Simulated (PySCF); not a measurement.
# C3H6BNO2: core binding energies at several levels of theory, part 3 of 3

PySCF 2.14.0. Atoms count from 0.

## Step 8: Core holes by ΔSCF: SCAN, X2C

The job: settings as JSON, then the geometry in Å.

```
{"job": {"kind": "xps", "basis": "def2-TZVP"}, "charge": 0, "multiplicity": 1}
C     -2.439667    -0.317718     0.065869
O     -1.164473    -0.889399     0.203005
B     -0.001428    -0.220622     0.154883
C      0.014436     1.342290    -0.013547
N      0.026445     2.494733    -0.138090
O      1.148411    -0.905641     0.255752
C      2.436297    -0.347091     0.222428
H     -2.900102    -0.668160    -0.871003
H     -3.070596    -0.645583     0.904369
H     -2.407209     0.783819     0.053614
H      3.018551    -0.837833    -0.571953
H      2.939318    -0.530536     1.184045
H      2.419186     0.738430     0.032369
```

Level: delta-SCF UKS SCAN, def2-TZVP on the ionised atom, pcseg-1 elsewhere, spin-free X2C.

The program printed:

```text
ground state, core basis on atom 0 (C), 145 functions
  cycle   1  E = -347.91450144  |g| = 7.62e-01
  cycle   2  E = -347.60554473  |g| = 1.46e+00
  cycle   3  E = -348.01338241  |g| = 2.48e-01
  cycle   4  E = -348.02280963  |g| = 1.53e-01
  cycle   5  E = -348.02817217  |g| = 2.53e-02
  cycle   6  E = -348.02832268  |g| = 6.76e-03
  cycle   7  E = -348.02833255  |g| = 2.23e-03
  cycle   8  E = -348.02833224  |g| = 1.18e-03
  cycle   9  E = -348.02833167  |g| = 5.35e-04
  cycle  10  E = -348.02833175  |g| = 6.24e-05
  E(ground) = -348.04563542 Eh
hole in C 1s of atom 0
  cycle   1  E = -336.72227367  |g| = 1.46e+00
  cycle   2  E = -333.98302719  |g| = 2.28e+00
  cycle   3  E = -336.55065210  |g| = 1.24e+00
  cycle   4  E = -337.15491601  |g| = 4.72e-01
  cycle   5  E = -337.22660342  |g| = 2.38e-01
  cycle   6  E = -337.22819689  |g| = 2.27e-01
  cycle   7  E = -337.25093350  |g| = 5.43e-02
  cycle   8  E = -337.25212319  |g| = 1.98e-02
  cycle   9  E = -337.25227080  |g| = 5.94e-03
  cycle  10  E = -337.25229046  |g| = 1.97e-03
  cycle  11  E = -337.25229326  |g| = 1.10e-03
  cycle  12  E = -337.25229486  |g| = 4.38e-04
  E(ion) = -337.26812339 Eh   <S^2> = 0.7694   hole on atom = 1.000   binding energy = 293.271 eV
ground state, core basis on atom 1 (O), 145 functions
  cycle   1  E = -348.05297852  |g| = 5.03e-02
  cycle   2  E = -348.05148052  |g| = 1.02e-01
  cycle   3  E = -348.05341673  |g| = 1.14e-02
  cycle   4  E = -348.05343030  |g| = 7.77e-03
  cycle   5  E = -348.05344251  |g| = 2.59e-03
  cycle   6  E = -348.05344491  |g| = 7.26e-04
  cycle   7  E = -348.05344502  |g| = 1.71e-04
  E(ground) = -348.06848878 Eh
hole in O 1s of atom 1
  cycle   1  E = -327.41887787  |g| = 2.14e+00
  cycle   2  E = -326.90034963  |g| = 2.02e+00
  cycle   3  E = -327.98771291  |g| = 7.36e-01
  cycle   4  E = -327.95832850  |g| = 7.37e-01
  cycle   5  E = -328.20632614  |g| = 1.59e-01
  cycle   6  E = -328.21471258  |g| = 8.71e-02
  cycle   7  E = -328.21775880  |g| = 1.41e-02
  cycle   8  E = -328.21785240  |g| = 3.67e-03
  cycle   9  E = -328.21785834  |g| = 1.38e-03
  cycle  10  E = -328.21785853  |g| = 4.64e-04
  E(ion) = -328.23307241 Eh   <S^2> = 0.7607   hole on atom = 1.000   binding energy = 539.749 eV
ground state, core basis on atom 2 (B), 145 functions
  cycle   1  E = -348.02778758  |g| = 8.78e-02
  cycle   2  E = -348.02387072  |g| = 1.67e-01
  cycle   3  E = -348.02905069  |g| = 2.41e-02
  cycle   4  E = -348.02914685  |g| = 1.20e-02
  cycle   5  E = -348.02917816  |g| = 3.08e-03
  cycle   6  E = -348.02917981  |g| = 1.14e-03
  cycle   7  E = -348.02918145  |g| = 2.36e-04
  E(ground) = -348.04699234 Eh
hole in B 1s of atom 2
  cycle   1  E = -340.34997194  |g| = 1.16e+00
  cycle   2  E = -339.15152367  |g| = 1.82e+00
  cycle   3  E = -340.43854465  |g| = 7.82e-01
  cycle   4  E = -340.61186525  |g| = 5.00e-01
  cycle   5  E = -340.72558612  |g| = 1.16e-01
  cycle   6  E = -340.73083080  |g| = 4.86e-02
  cycle   7  E = -340.73188261  |g| = 1.55e-02
  cycle   8  E = -340.73202181  |g| = 5.81e-03
  cycle   9  E = -340.73207018  |g| = 4.30e-03
  cycle  10  E = -340.73207982  |g| = 4.54e-03
  cycle  11  E = -340.73208993  |g| = 1.63e-03
  cycle  12  E = -340.73209369  |g| = 4.80e-04
  E(ion) = -340.75057832 Eh   <S^2> = 0.7814   hole on atom = 1.000   binding energy = 198.546 eV
ground state, core basis on atom 3 (C), 145 functions
  cycle   1  E = -348.02933885  |g| = 2.59e-02
  cycle   2  E = -348.02890602  |g| = 5.14e-02
  cycle   3  E = -348.02940981  |g| = 1.53e-02
  cycle   4  E = -348.02946134  |g| = 5.50e-03
  cycle   5  E = -348.02946622  |g| = 8.14e-04
  cycle   6  E = -348.02946620  |g| = 2.68e-04
  E(ground) = -348.04952523 Eh
hole in C 1s of atom 3
  cycle   1  E = -336.76007826  |g| = 1.46e+00
  cycle   2  E = -332.54792297  |g| = 2.65e+00
  cycle   3  E = -336.37541416  |g| = 1.27e+00
  cycle   4  E = -337.02216001  |g| = 7.76e-01
  cycle   5  E = -337.23548489  |g| = 3.25e-01
  cycle   6  E = -337.27516635  |g| = 1.16e-01
  cycle   7  E = -337.28123260  |g| = 2.61e-02
  cycle   8  E = -337.28160585  |g| = 1.17e-02
  cycle   9  E = -337.28173443  |g| = 9.48e-03
  cycle  10  E = -337.28179744  |g| = 6.04e-03
  cycle  11  E = -337.28186440  |g| = 2.94e-03
  cycle  12  E = -337.28189372  |g| = 1.08e-03
  cycle  13  E = -337.28189481  |g| = 3.92e-04
  E(ion) = -337.29929750 Eh   <S^2> = 0.8167   hole on atom = 1.000   binding energy = 292.529 eV
ground state, core basis on atom 4 (N), 145 functions
  cycle   1  E = -348.03914531  |g| = 3.89e-02
  cycle   2  E = -348.03654362  |g| = 1.15e-01
  cycle   3  E = -348.03945111  |g| = 8.28e-03
  cycle   4  E = -348.03946717  |g| = 2.62e-03
  cycle   5  E = -348.03946823  |g| = 1.45e-03
  cycle   6  E = -348.03946896  |g| = 7.25e-05
  E(ground) = -348.05594167 Eh
hole in N 1s of atom 4
  cycle   1  E = -332.44031396  |g| = 1.78e+00
  cycle   2  E = -328.55809844  |g| = 2.69e+00
  cycle   3  E = -332.46685322  |g| = 1.13e+00
  cycle   4  E = -332.90512243  |g| = 7.14e-01
  cycle   5  E = -333.07351939  |g| = 3.17e-01
  cycle   6  E = -333.10996103  |g| = 1.14e-01
  cycle   7  E = -333.11648005  |g| = 2.97e-02
  cycle   8  E = -333.11699905  |g| = 1.12e-02
  cycle   9  E = -333.11718308  |g| = 6.79e-03
  cycle  10  E = -333.11726143  |g| = 4.64e-03
  cycle  11  E = -333.11727932  |g| = 4.14e-03
  cycle  12  E = -333.11728536  |g| = 2.38e-03
  cycle  13  E = -333.11728714  |g| = 3.89e-04
  E(ion) = -333.13338450 Eh   <S^2> = 0.8195   hole on atom = 1.000   binding energy = 406.063 eV
```

Run time: 32 s. Hardware: 1 thread of Arm Neoverse V1, shared host; peak memory 0.6 GiB.

The holes in one table. −ε is the ground-state orbital energy:

| hole | stands for | environment | ΔSCF (eV) | −ε (eV) | ⟨S²⟩ |
| --- | --- | --- | --- | --- | --- |
| C1s on C0 | C0, C6 | methyl carbon bonded to O | 293.27 | 275.3 | 0.769 |
| O1s on O1 | O1, O5 | oxygen bonded to C, B | 539.75 | 517.5 | 0.761 |
| B1s on B2 | B2 | boron bonded to C, 2 O | 198.55 | 182.0 | 0.781 |
| C1s on C3 | C3 | nitrile carbon | 292.53 | 274.2 | 0.817 |
| N1s on N4 | N4 | nitrile nitrogen | 406.06 | 386.3 | 0.819 |

Each hole run stands for the others of its class of like atoms.

## Step 9: X-ray photoelectron lines: SCAN, non-relativistic

The job, as its differences from that of step 8:

```diff
@@ -1,2 +1,2 @@
-{"job": {"kind": "xps", "basis": "def2-TZVP"}, "charge": 0, "multiplicity": 1}
+{"job": {"kind": "xps", "x2c": false}, "charge": 0, "multiplicity": 1}
 C     -2.439667    -0.317718     0.065869
```

Level: delta-SCF UKS SCAN, pcX-2 on the ionised atom, pcseg-1 elsewhere, non-relativistic.

The program printed:

```text
ground state, core basis on atom 0 (C), 159 functions
  cycle   1  E = -347.73788914  |g| = 7.58e-01
  cycle   2  E = -347.43669783  |g| = 1.44e+00
  cycle   3  E = -347.83469382  |g| = 2.49e-01
  cycle   4  E = -347.84391830  |g| = 1.57e-01
  cycle   5  E = -347.84955016  |g| = 2.63e-02
  cycle   6  E = -347.84970962  |g| = 6.76e-03
  cycle   7  E = -347.84971972  |g| = 2.13e-03
  cycle   8  E = -347.84972034  |g| = 9.95e-04
  cycle   9  E = -347.84972106  |g| = 5.42e-04
  cycle  10  E = -347.84972069  |g| = 6.54e-05
  E(ground) = -347.86664162 Eh
hole in C 1s of atom 0
  cycle   1  E = -336.54518132  |g| = 1.49e+00
  cycle   2  E = -333.72711191  |g| = 2.46e+00
  cycle   3  E = -336.48204298  |g| = 1.17e+00
  cycle   4  E = -337.00653622  |g| = 4.58e-01
  cycle   5  E = -337.06671887  |g| = 2.32e-01
  cycle   6  E = -337.06788790  |g| = 2.22e-01
  cycle   7  E = -337.09011029  |g| = 4.22e-02
  cycle   8  E = -337.09079765  |g| = 1.77e-02
  cycle   9  E = -337.09091541  |g| = 6.11e-03
  cycle  10  E = -337.09093440  |g| = 1.94e-03
  cycle  11  E = -337.09093823  |g| = 1.06e-03
  cycle  12  E = -337.09093880  |g| = 4.01e-04
  E(ion) = -337.10665200 Eh   <S^2> = 0.7708   hole on atom = 1.000   binding energy = 292.794 eV
ground state, core basis on atom 1 (O), 159 functions
  cycle   1  E = -347.87636001  |g| = 6.50e-02
  cycle   2  E = -347.87515603  |g| = 9.16e-02
  cycle   3  E = -347.87660390  |g| = 2.67e-02
  cycle   4  E = -347.87666364  |g| = 1.79e-02
  cycle   5  E = -347.87673241  |g| = 4.18e-03
  cycle   6  E = -347.87673638  |g| = 9.22e-04
  cycle   7  E = -347.87673584  |g| = 2.54e-04
  E(ground) = -347.89144050 Eh
hole in O 1s of atom 1
  cycle   1  E = -327.25609195  |g| = 2.22e+00
  cycle   2  E = -326.69934041  |g| = 2.25e+00
  cycle   3  E = -327.88958744  |g| = 6.74e-01
  cycle   4  E = -327.78949222  |g| = 7.74e-01
  cycle   5  E = -328.06779343  |g| = 1.55e-01
  cycle   6  E = -328.07531865  |g| = 8.98e-02
  cycle   7  E = -328.07854742  |g| = 1.58e-02
  cycle   8  E = -328.07866510  |g| = 3.84e-03
  cycle   9  E = -328.07867178  |g| = 1.42e-03
  cycle  10  E = -328.07867301  |g| = 4.79e-04
  E(ion) = -328.09313414 Eh   <S^2> = 0.7613   hole on atom = 1.000   binding energy = 538.739 eV
ground state, core basis on atom 2 (B), 159 functions
  cycle   1  E = -347.84572128  |g| = 9.87e-02
  cycle   2  E = -347.84132985  |g| = 1.79e-01
  cycle   3  E = -347.84719343  |g| = 2.54e-02
  cycle   4  E = -347.84722866  |g| = 2.15e-02
  cycle   5  E = -347.84732663  |g| = 6.51e-03
  cycle   6  E = -347.84733654  |g| = 1.63e-03
  cycle   7  E = -347.84733718  |g| = 3.07e-04
  E(ground) = -347.86551678 Eh
hole in B 1s of atom 2
  cycle   1  E = -340.16858907  |g| = 1.18e+00
  cycle   2  E = -338.87003126  |g| = 1.96e+00
  cycle   3  E = -340.30557871  |g| = 7.36e-01
  cycle   4  E = -340.42109468  |g| = 5.41e-01
  cycle   5  E = -340.55610139  |g| = 1.24e-01
  cycle   6  E = -340.56215462  |g| = 4.77e-02
  cycle   7  E = -340.56310876  |g| = 1.79e-02
  cycle   8  E = -340.56326570  |g| = 6.40e-03
  cycle   9  E = -340.56329903  |g| = 4.21e-03
  cycle  10  E = -340.56330604  |g| = 4.49e-03
  cycle  11  E = -340.56331759  |g| = 1.62e-03
  cycle  12  E = -340.56332056  |g| = 4.87e-04
  E(ion) = -340.58124052 Eh   <S^2> = 0.7858   hole on atom = 1.000   binding energy = 198.215 eV
ground state, core basis on atom 3 (C), 159 functions
  cycle   1  E = -347.85155675  |g| = 4.12e-02
  cycle   2  E = -347.85124281  |g| = 4.12e-02
  cycle   3  E = -347.85115727  |g| = 4.50e-02
  cycle   4  E = -347.85162173  |g| = 3.93e-03
  cycle   5  E = -347.85162535  |g| = 1.32e-03
  cycle   6  E = -347.85162570  |g| = 3.25e-04
  E(ground) = -347.87121172 Eh
hole in C 1s of atom 3
  cycle   1  E = -336.58395543  |g| = 1.50e+00
  cycle   2  E = -332.26742411  |g| = 2.82e+00
  cycle   3  E = -336.23518522  |g| = 1.26e+00
  cycle   4  E = -336.86207410  |g| = 7.91e-01
  cycle   5  E = -337.07898895  |g| = 3.25e-01
  cycle   6  E = -337.11488647  |g| = 1.26e-01
  cycle   7  E = -337.12222908  |g| = 2.55e-02
  cycle   8  E = -337.12258431  |g| = 1.44e-02
  cycle   9  E = -337.12273532  |g| = 1.09e-02
  cycle  10  E = -337.12281130  |g| = 6.29e-03
  cycle  11  E = -337.12289237  |g| = 3.27e-03
  cycle  12  E = -337.12293046  |g| = 1.26e-03
  cycle  13  E = -337.12293219  |g| = 4.89e-04
  E(ion) = -337.14015694 Eh   <S^2> = 0.8264   hole on atom = 1.000   binding energy = 292.007 eV
ground state, core basis on atom 4 (N), 159 functions
  cycle   1  E = -347.86129471  |g| = 5.26e-02
  cycle   2  E = -347.85976490  |g| = 8.89e-02
  cycle   3  E = -347.86116822  |g| = 3.81e-02
  cycle   4  E = -347.86148611  |g| = 5.81e-03
  cycle   5  E = -347.86149418  |g| = 1.61e-03
  cycle   6  E = -347.86149305  |g| = 2.58e-04
  E(ground) = -347.87750285 Eh
hole in N 1s of atom 4
  cycle   1  E = -332.26865158  |g| = 1.84e+00
  cycle   2  E = -328.33248256  |g| = 2.88e+00
  cycle   3  E = -332.35284047  |g| = 1.11e+00
  cycle   4  E = -332.74877859  |g| = 7.45e-01
  cycle   5  E = -332.92797355  |g| = 3.08e-01
  cycle   6  E = -332.96192633  |g| = 1.02e-01
  cycle   7  E = -332.96700375  |g| = 2.81e-02
  cycle   8  E = -332.96745785  |g| = 1.22e-02
  cycle   9  E = -332.96761919  |g| = 7.12e-03
  cycle  10  E = -332.96766187  |g| = 7.94e-03
  cycle  11  E = -332.96769684  |g| = 4.63e-03
  cycle  12  E = -332.96770888  |g| = 1.41e-03
  cycle  13  E = -332.96771040  |g| = 3.19e-04
  E(ion) = -332.98342042 Eh   <S^2> = 0.8224   hole on atom = 1.000   binding energy = 405.289 eV
```

Run time: 33 s. Hardware: 1 thread of Arm Neoverse V1, shared host; peak memory 0.6 GiB.

The holes in one table. −ε is the ground-state orbital energy:

| hole | stands for | environment | ΔSCF (eV) | −ε (eV) | ⟨S²⟩ |
| --- | --- | --- | --- | --- | --- |
| C1s on C0 | C0, C6 | methyl carbon bonded to O | 292.79 | 275.3 | 0.771 |
| O1s on O1 | O1, O5 | oxygen bonded to C, B | 538.74 | 517.2 | 0.761 |
| B1s on B2 | B2 | boron bonded to C, 2 O | 198.22 | 182.0 | 0.786 |
| C1s on C3 | C3 | nitrile carbon | 292.01 | 274.3 | 0.826 |
| N1s on N4 | N4 | nitrile nitrogen | 405.29 | 386.2 | 0.822 |

Each hole run stands for the others of its class of like atoms.

## Step 10: Results

The summary covers parts 1 to 3.

| quantity | value |
| --- | --- |
| C1s binding energies, SCAN/pcX-2 | C0 292.90, C3 292.11 eV |
| O1s binding energies, SCAN/pcX-2 | O1 539.12 eV |
| B1s binding energies, SCAN/pcX-2 | B2 198.26 eV |
| N1s binding energies, SCAN/pcX-2 | N4 405.50 eV |
| C1s binding energies, B3LYP/pcX-2 | C0 292.96, C3 292.30 eV |
| O1s binding energies, B3LYP/pcX-2 | O1 538.87 eV |
| B1s binding energies, B3LYP/pcX-2 | B2 198.61 eV |
| N1s binding energies, B3LYP/pcX-2 | N4 405.63 eV |
| C1s binding energies, PBE0/pcX-2 | C0 292.37, C3 291.75 eV |
| O1s binding energies, PBE0/pcX-2 | O1 538.42 eV |
| B1s binding energies, PBE0/pcX-2 | B2 197.94 eV |
| N1s binding energies, PBE0/pcX-2 | N4 405.13 eV |
| C1s binding energies, PBE/pcX-2 | C0 291.92, C3 291.15 eV |
| O1s binding energies, PBE/pcX-2 | O1 538.12 eV |
| B1s binding energies, PBE/pcX-2 | B2 197.22 eV |
| N1s binding energies, PBE/pcX-2 | N4 404.56 eV |
| C1s binding energies, HF/pcX-2 (standing for 2 of 3 atoms) | C0 292.91 eV |
| O1s binding energies, HF/pcX-2 | O1 538.40 eV |
| C1s binding energies, SCAN/pcX-1 | C0 292.91, C3 292.14 eV |
| O1s binding energies, SCAN/pcX-1 | O1 539.22 eV |
| B1s binding energies, SCAN/pcX-1 | B2 198.31 eV |
| N1s binding energies, SCAN/pcX-1 | N4 405.55 eV |
| C1s binding energies, SCAN/def2-TZVP | C0 293.27, C3 292.53 eV |
| O1s binding energies, SCAN/def2-TZVP | O1 539.75 eV |
| B1s binding energies, SCAN/def2-TZVP | B2 198.55 eV |
| N1s binding energies, SCAN/def2-TZVP | N4 406.06 eV |
| C1s binding energies, SCAN/pcX-2, non-relativistic | C0 292.79, C3 292.01 eV |
| O1s binding energies, SCAN/pcX-2, non-relativistic | O1 538.74 eV |
| B1s binding energies, SCAN/pcX-2, non-relativistic | B2 198.22 eV |
| N1s binding energies, SCAN/pcX-2, non-relativistic | N4 405.29 eV |

What this shows: Single values in the summary come from the first sound run of each kind (SCAN/pcX-2), which need not be the best level. At SCAN/pcX-2: The C1s levels kept as sound span 0.79 eV, from C3 (nitrile carbon) up to C0 (methyl carbon bonded to O). At B3LYP/pcX-2: The C1s levels kept as sound span 0.66 eV, from C3 (nitrile carbon) up to C0 (methyl carbon bonded to O). At PBE0/pcX-2: The C1s levels kept as sound span 0.62 eV, from C3 (nitrile carbon) up to C0 (methyl carbon bonded to O). At PBE/pcX-2: The C1s levels kept as sound span 0.77 eV, from C3 (nitrile carbon) up to C0 (methyl carbon bonded to O). At SCAN/pcX-1: C0 (methyl carbon bonded to O) binds its C1s electron 0.77 eV more tightly than C3 (nitrile carbon). At SCAN/def2-TZVP: The C1s levels kept as sound span 0.74 eV, from C3 (nitrile carbon) up to C0 (methyl carbon bonded to O). At SCAN/pcX-2, non-relativistic: C0 (methyl carbon bonded to O) binds its C1s electron 0.79 eV more tightly than C3 (nitrile carbon).
